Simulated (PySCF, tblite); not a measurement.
# C7H7O3P: geometry, infrared bands and NMR shifts

Wanted: the infrared bands and NMR shifts of C7H7O3P (`CC#C[P@](=O)(O)c1ccco1`), by calculation.

Programs: tblite 0.8.0 and PySCF 2.14.0, with density-fitted response routines of our own. Each step states its level of theory. These are calculated values for one molecule in the gas phase, unless marked as measured. Atoms count from 0, in the outputs and in this text.

## (1) The starting structure

18 atoms, charge 0, multiplicity 1; geometry from: force field or distance geometry start.

Bonds of the start (Å): C0–C1 1.48, C1–C2 1.18, C2–P3 1.82, P3–O4 1.50, P3–O5 1.60, P3–C6 1.72, C6–C7 1.38, C7–C8 1.41, C8–C9 1.37, C9–O10 1.36, O10–C6 1.37, C0–H11 1.10, C0–H12 1.08, C0–H13 1.09, O5–H14 0.97, C7–H15 1.08, C8–H16 1.08, C9–H17 1.08.

## (2) Optimising the geometry with GFN2-xTB

Job settings and geometry (Å):

```
{"job": {"kind": "relax", "xc": "GFN2-xTB", "basis": "xTB"}, "charge": 0, "multiplicity": 1}
C      2.738700    -0.515500     2.714600
C      1.995300    -0.534000     1.438700
C      1.404600    -0.565200     0.412900
P      0.494200    -0.586700    -1.165800
O      0.452200    -2.051100    -1.502300
O      1.462600     0.229300    -2.141200
C     -1.010700     0.213000    -0.947400
C     -2.245700    -0.327000    -1.219700
C     -3.206500     0.655500    -0.906700
C     -2.506900     1.743900    -0.450300
O     -1.174300     1.483500    -0.472900
H      2.208700     0.108300     3.451800
H      3.732200    -0.107100     2.586200
H      2.827400    -1.521100     3.128900
H      2.323200    -0.210200    -2.242500
H     -2.434100    -1.325700    -1.598300
H     -4.285500     0.594100    -0.996200
H     -2.784100     2.722500    -0.101500
```

Run with:

```bash
> OMP_NUM_THREADS=1 python probes_run.py task.json out
```

One launch serves the whole session: the jobs run in the order shown.

The program printed:

```text
step      E/eV     max force
  0    -905.04693    5.425
  1    -905.11030    6.571
  2    -905.37365    2.091
  3    -905.40836    1.557
  4    -905.43788    0.477
  5    -905.45757    0.396
  6    -905.47085    0.411
  7    -905.47800    0.210
  8    -905.48239    0.142
  9    -905.48649    0.169
 10    -905.49044    0.184
 11    -905.49459    0.164
 12    -905.49833    0.124
 13    -905.50141    0.145
 14    -905.50409    0.171
 15    -905.50728    0.178
 16    -905.51141    0.174
 17    -905.51569    0.173
 18    -905.51917    0.146
 19    -905.52197    0.125
 20    -905.52476    0.129
 21    -905.52785    0.164
 22    -905.53015    0.248
 23    -905.53261    0.235
 24    -905.53485    0.135
 25    -905.53698    0.108
 26    -905.53893    0.103
 27    -905.54061    0.087
 28    -905.54152    0.068
 29    -905.54218    0.096
 30    -905.54293    0.086
 31    -905.54349    0.059
 32    -905.54402    0.047
 33    -905.54440    0.067
 34    -905.54503    0.076
 35    -905.54565    0.064
 36    -905.54627    0.056
 37    -905.54680    0.061
 38    -905.54727    0.092
 39    -905.54777    0.068
 40    -905.54833    0.061
 41    -905.54913    0.074
 42    -905.54973    0.078
 43    -905.55040    0.055
 44    -905.55082    0.040
 45    -905.55106    0.042
 46    -905.55124    0.042
 47    -905.55148    0.048
 48    -905.55178    0.045
 49    -905.55206    0.048
 50    -905.55226    0.048
 51    -905.55239    0.050
 52    -905.55256    0.037
 53    -905.55273    0.028
 54    -905.55286    0.032
 55    -905.55295    0.032
 56    -905.55304    0.026
 57    -905.55313    0.027
 58    -905.55325    0.034
 59    -905.55338    0.034
 60    -905.55356    0.031
 61    -905.55374    0.033
 62    -905.55394    0.042
 63    -905.55410    0.036
 64    -905.55426    0.033
 65    -905.55439    0.036
 66    -905.55459    0.046
 67    -905.55479    0.047
 68    -905.55501    0.036
 69    -905.55518    0.024
 70    -905.55534    0.025
 71    -905.55548    0.029
 72    -905.55561    0.028
 73    -905.55574    0.027
 74    -905.55586    0.027
 75    -905.55597    0.031
 76    -905.55608    0.032
 77    -905.55615    0.018
 78    -905.55619    0.019
 79    -905.55623    0.016
 80    -905.55627    0.016
 81    -905.55633    0.024
 82    -905.55639    0.024
 83    -905.55644    0.018
 84    -905.55648    0.020
 85    -905.55653    0.019
 86    -905.55660    0.021
 87    -905.55668    0.024
 88    -905.55677    0.028
 89    -905.55690    0.029
 90    -905.55708    0.045
 91    -905.55732    0.053
 92    -905.55754    0.041
 93    -905.55769    0.037
 94    -905.55780    0.029
 95    -905.55792    0.040
 96    -905.55806    0.043
 97    -905.55816    0.028
 98    -905.55821    0.023
 99    -905.55824    0.014
100    -905.55826    0.018
101    -905.55829    0.013
102    -905.55831    0.014
103    -905.55832    0.014
104    -905.55833    0.031
105    -905.55835    0.024
106    -905.55836    0.017
107    -905.55838    0.008
```

Along the way: (not every step is listed)

```
step  energy from step 0 (eV)  largest force (eV/Å)
   0                   0.0000                5.4247
   1                  -0.0634                6.5709
   2                  -0.3267                2.0913
   3                  -0.3614                1.5565
   4                  -0.3909                0.4769
   5                  -0.4106                0.3956
   6                  -0.4239                0.4108
   7                  -0.4311                0.2104
   8                  -0.4355                0.1418
  17                  -0.4688                0.1729
  26                  -0.4920                0.1030
  35                  -0.4987                0.0644
  44                  -0.5039                0.0402
  53                  -0.5058                0.0284
  62                  -0.5070                0.0417
  71                  -0.5086                0.0295
  80                  -0.5093                0.0157
  89                  -0.5100                0.0293
  98                  -0.5113                0.0232
 102                  -0.5114                0.0137
 103                  -0.5114                0.0136
 104                  -0.5114                0.0313
 105                  -0.5114                0.0237
 106                  -0.5114                0.0167
 107                  -0.5115                0.0081
```

Distances of close pairs at the start and the end, largest changes first:

```
  bond  before (Å)  after (Å)  change (Å)
 P3–C6       1.718      1.799      +0.081
 C2–P3       1.823      1.767      -0.056
 P3–O4       1.503      1.465      -0.038
 C0–C1       1.477      1.441      -0.036
C9–O10       1.358      1.337      -0.021
 C1–C2       1.184      1.203      +0.019
C6–O10       1.366      1.348      -0.018
C7–H15       1.085      1.071      -0.014
```

The final coordinates are the input of the step that follows.

## (3) Vibrational analysis with GFN2-xTB

Job settings and geometry (Å):

```
{"job": {"kind": "ir", "xc": "GFN2-xTB", "basis": "xTB"}, "charge": 0, "multiplicity": 1}
C      2.578185    -0.433994     2.789537
C      1.954424    -0.500615     1.491964
C      1.445460    -0.540781     0.402197
P      0.647009    -0.706197    -1.165257
O      0.577668    -2.057038    -1.727712
O      1.465386     0.300717    -2.120954
C     -0.948028     0.093002    -0.934690
C     -2.207139    -0.361883    -1.211129
C     -3.086036     0.672891    -0.823604
C     -2.294094     1.671241    -0.339720
O     -1.003030     1.328719    -0.399120
H      1.981891     0.188437     3.455694
H      3.575777    -0.005904     2.700099
H      2.656465    -1.435839     3.210237
H      1.783228    -0.204474    -2.871781
H     -2.453489    -1.314288    -1.633318
H     -4.154339     0.673891    -0.894929
H     -2.528097     2.638431     0.060828
```

The program printed:

```text
mode    cm-1     km/mol
  1     -28.7      0.02
  2      26.5      0.45
  3      40.8      1.15
  4      81.9      2.19
  5     100.5      0.35
  6     128.8      0.58
  7     182.9     97.37
  8     266.8      4.20
  9     273.3     10.05
 10     297.5      4.15
 11     319.6     10.12
 12     332.8      9.14
 13     342.7     21.09
 14     404.0     23.00
 15     496.1     83.37
 16     587.4      4.90
 17     610.8    159.04
 18     632.9    100.85
 19     779.6      8.13
 20     801.3    273.69
 21     827.9      7.92
 22     853.1      0.01
 23     859.5      1.02
 24     876.8    128.95
 25     914.5      5.58
 26    1012.6      7.77
 27    1014.8      8.14
 28    1031.3     35.33
 29    1084.9      5.17
 30    1107.7     10.57
 31    1118.7     13.57
 32    1195.8     82.13
 33    1228.7     22.89
 34    1269.2    276.84
 35    1367.3      7.93
 36    1378.1      5.36
 37    1437.7     26.09
 38    1438.6     19.56
 39    1439.0      7.47
 40    1556.1     15.63
 41    2336.0    217.52
 42    3011.5     10.62
 43    3012.5     10.62
 44    3017.1     12.78
 45    3163.1      2.87
 46    3184.1     11.40
 47    3193.4      6.60
 48    3572.5     85.13
```

The strongest bands and the atoms that carry them (share of the mass-weighted mode):

```
cm⁻¹  km/mol                       atoms
 183    97.4           H14 66 %, O5 13 %
 611   159.0  P3 38 %, O10 15 %, C6 14 %
 633   100.8  C6 37 %, P3 25 %, O10 15 %
 801   273.7            O5 53 %, P3 39 %
 877   128.9           H14 77 %, O5 17 %
1269   276.8            O4 58 %, P3 37 %
2336   217.5            C1 53 %, C2 46 %
3572    85.1                    H14 94 %
```

## (4) NMR shieldings: PBE0/pcSseg-1

The job, as its differences from that of step 3:

```diff
@@ -1,2 +1,2 @@
-{"job": {"kind": "ir", "xc": "GFN2-xTB", "basis": "xTB"}, "charge": 0, "multiplicity": 1}
+{"job": {"kind": "nmr", "xc": "PBE0", "basis": "pcSseg-1"}, "charge": 0, "multiplicity": 1}
 C      2.578185    -0.433994     2.789537
```

With the program's defaults for keys left out, this is: GIAO PBE0/pcSseg-1 NMR shielding, non-relativistic, gas phase.

The program printed:

```text
coarse grid: 16824 points
cycle   1  E = -836.8514067837  dE =  2.439e+00  |g| = 1.126e+00  |ddm| = 4.821e+00
cycle   2  E = -836.3343506565  dE =  5.171e-01  |g| = 1.965e+00  |ddm| = 3.909e+00
cycle   3  E = -837.0643017421  dE = -7.300e-01  |g| = 3.549e-01  |ddm| = 3.088e+00
cycle   4  E = -837.0884234468  dE = -2.412e-02  |g| = 1.104e-01  |ddm| = 5.030e-01
cycle   5  E = -837.0900237037  dE = -1.600e-03  |g| = 5.111e-02  |ddm| = 1.161e-01
cycle   6  E = -837.0905640625  dE = -5.404e-04  |g| = 1.836e-02  |ddm| = 5.036e-02
cycle   7  E = -837.0906382879  dE = -7.423e-05  |g| = 5.563e-03  |ddm| = 2.110e-02
cycle   8  E = -837.0906449289  dE = -6.641e-06  |g| = 1.451e-03  |ddm| = 5.527e-03
final grid: 161616 points
cycle   9  E = -837.1877859439  dE = -1.953e-05  |g| = 1.552e-02  |ddm| = 4.665e-02
cycle  10  E = -837.1877035880  dE =  8.236e-05  |g| = 2.602e-02  |ddm| = 3.512e-02
cycle  11  E = -837.1878312965  dE = -1.277e-04  |g| = 2.575e-03  |ddm| = 2.327e-02
cycle  12  E = -837.1878327631  dE = -1.467e-06  |g| = 3.611e-04  |ddm| = 2.630e-03
cycle  13  E = -837.1878327811  dE = -1.799e-08  |g| = 1.863e-04  |ddm| = 4.755e-04
cycle  14  E = -837.1878327880  dE = -6.894e-09  |g| = 5.422e-05  |ddm| = 1.995e-04
cycle  15  E = -837.1878327886  dE = -5.280e-10  |g| = 2.124e-05  |ddm| = 7.574e-05
converged SCF energy = -837.1878327886

GIAO shielding tensors (ppm)
atom      isotropic    diamagn.    paramagn.     s11        s22        s33       span
  0 C      181.751     253.964     -72.212    173.378    173.851    198.025     24.647
  1 C       80.698     270.554    -189.856     -4.668     -0.418    247.181    251.849
  2 C      105.471     277.869    -172.398     19.175     21.271    275.968    256.793
  3 P      337.565     962.001    -624.436    238.895    277.843    495.958    257.064
  4 O      193.257     394.557    -201.300    132.692    172.198    274.879    142.188
  5 O      210.772     385.783    -175.011    144.590    201.732    285.994    141.405
  6 C       31.931     265.353    -233.422    -37.218     32.794    100.217    137.435
  7 C       60.664     253.596    -192.932    -28.835     46.331    164.496    193.331
  8 C       69.838     260.726    -190.887    -16.889     63.469    162.935    179.824
  9 C       34.711     250.498    -215.787    -46.111     43.127    107.117    153.228
 10 O       28.568     399.109    -370.541   -127.563    -49.778    263.044    390.607
 11 H       29.656      31.600      -1.944     24.333     28.375     36.260     11.928
 12 H       29.549      26.623       2.926     24.549     27.629     36.471     11.922
 13 H       29.586      27.260       2.326     24.424     27.767     36.565     12.141
 14 H       28.828      26.624       2.203     22.064     24.318     40.101     18.037
 15 H       24.362      32.950      -8.587     21.713     23.796     27.578      5.865
 16 H       25.005      31.329      -6.323     22.932     25.623     26.461      3.529
 17 H       24.012      30.319      -6.307     20.877     25.173     25.986      5.109
```

It took 35 s on 1 thread of Intel Xeon 6975P-C, shared host; peak memory 1 GiB.

Shifts follow as δ = σ(reference) − σ, with reference shieldings (ppm) from runs at the same level and on the same kind of geometry: 1H TMS 31.72, 13C TMS 186.9, 17O H2O 336.1, 31P H3PO4 318.4. The references are single molecules in the gas phase, so shifts against H2O, NH3 or PH3 are not on the usual liquid scales. Atoms listed in one row are averaged.

```
        atoms                                          environment  σ (ppm)  δ (ppm)  δ scaled to CDCl3
           C6  substituted aromatic carbon next to the ring oxygen     31.9    155.0              149.4
           C9                  aromatic CH next to the ring oxygen     34.7    152.2              146.6
           C7                                          aromatic CH     60.7    126.3              121.3
           C8                                          aromatic CH     69.8    117.1              112.4
           C1                                        alkyne carbon     80.7    106.2              101.8
           C2                                        alkyne carbon    105.5     81.5               77.6
           C0                            propargylic methyl carbon    181.8      5.2                3.1
          H17   hydrogen on an aromatic CH next to the ring oxygen    24.01     7.71               7.37
          H15                           hydrogen on an aromatic CH    24.36     7.35               7.04
          H16                           hydrogen on an aromatic CH    25.01     6.71               6.43
          H14                    hydrogen on an oxygen bonded to P    28.83     2.89                  –
H11, H12, H13              hydrogen on a propargylic methyl carbon    29.60     2.12               2.10
           P3                        phosphorus bonded to 2 C, 2 O    337.6    -19.2                  –
          O10                                 aromatic ring oxygen     28.6    307.5                  –
           O4                                           P=O oxygen    193.3    142.8                  –
           O5                                oxygen bonded to P, H    210.8    125.3                  –
```

The scaled column applies a straight-line fit of computed shieldings to shifts measured in CDCl3 (root-mean-square error 0.16 ppm for H, 1.9 ppm for C).

The run also stored atomic charges by several schemes (e):

```
atoms  Mulliken    IAO  Hirshfeld  ESP fit
   C0     -0.17  -0.44      -0.09    -0.55
   C1     -0.24   0.05       0.00     0.25
   C2     -0.34  -0.40      -0.14    -0.41
   P3      1.36   1.75       0.47     0.94
   O4     -0.57  -0.90      -0.39    -0.61
   O5     -0.49  -0.76      -0.25    -0.60
   C6     -0.13  -0.15      -0.01    -0.07
   C7     -0.12  -0.18      -0.07    -0.14
   C8     -0.16  -0.22      -0.08    -0.25
   C9      0.17   0.02       0.02    -0.05
  O10     -0.36  -0.21      -0.05    -0.08
```

Mayer bond orders: C0–C1 1.19, C1–C2 2.76, C2–P3 0.85, P3–O4 1.95, P3–O5 1.07, P3–C6 0.83, C6–C7 1.56, C7–C8 1.28, C8–C9 1.58, C9–O10 1.11, O10–C6 1.02.

Ring of atoms C6, C7, C8, C9, O10: NICS(0) -12.4, NICS(1) -10.9, NICS(1)zz -27.3 ppm.

## (5) Summary of results

| quantity | value |
| --- | --- |
| strongest single infrared mode (GFN2-xTB) | 1269 cm⁻¹, 277 km/mol |
| zero-point energy (GFN2-xTB) | 77.5 kcal/mol |
| 13C shifts against TMS (PBE0/pcSseg-1) | 155.0, 152.2, 126.3, 117.1, 106.2, 81.5, 5.2 ppm |
| 1H shifts against TMS (PBE0/pcSseg-1) | 7.71, 7.35, 6.71, 2.89, 2.12 ppm |
| 31P shifts against H3PO4 (PBE0/pcSseg-1) | -19.2 ppm |
| 17O shifts against H2O (PBE0/pcSseg-1) | 307.5, 142.8, 125.3 ppm |

The optimisation took 107 steps and gained 0.511 eV; among the bonded pairs, P3–C6 changed most, from 1.718 to 1.799 Å. The lowest mode is imaginary (29i cm⁻¹), so the xTB geometry is not a minimum. The strongest single mode, at 1269 cm⁻¹, moves mainly O4 and P3. GFN2-xTB is a fitted tight-binding method: band positions and strengths are rough. Its intensities can rank the bands wrongly. At PBE0/pcSseg-1: The largest span, 391 ppm, is at O10, where the paramagnetic term is -371 ppm. NICS(1)zz of -27 ppm above the planar ring from C6 marks a diatropic (aromatic) ring current.
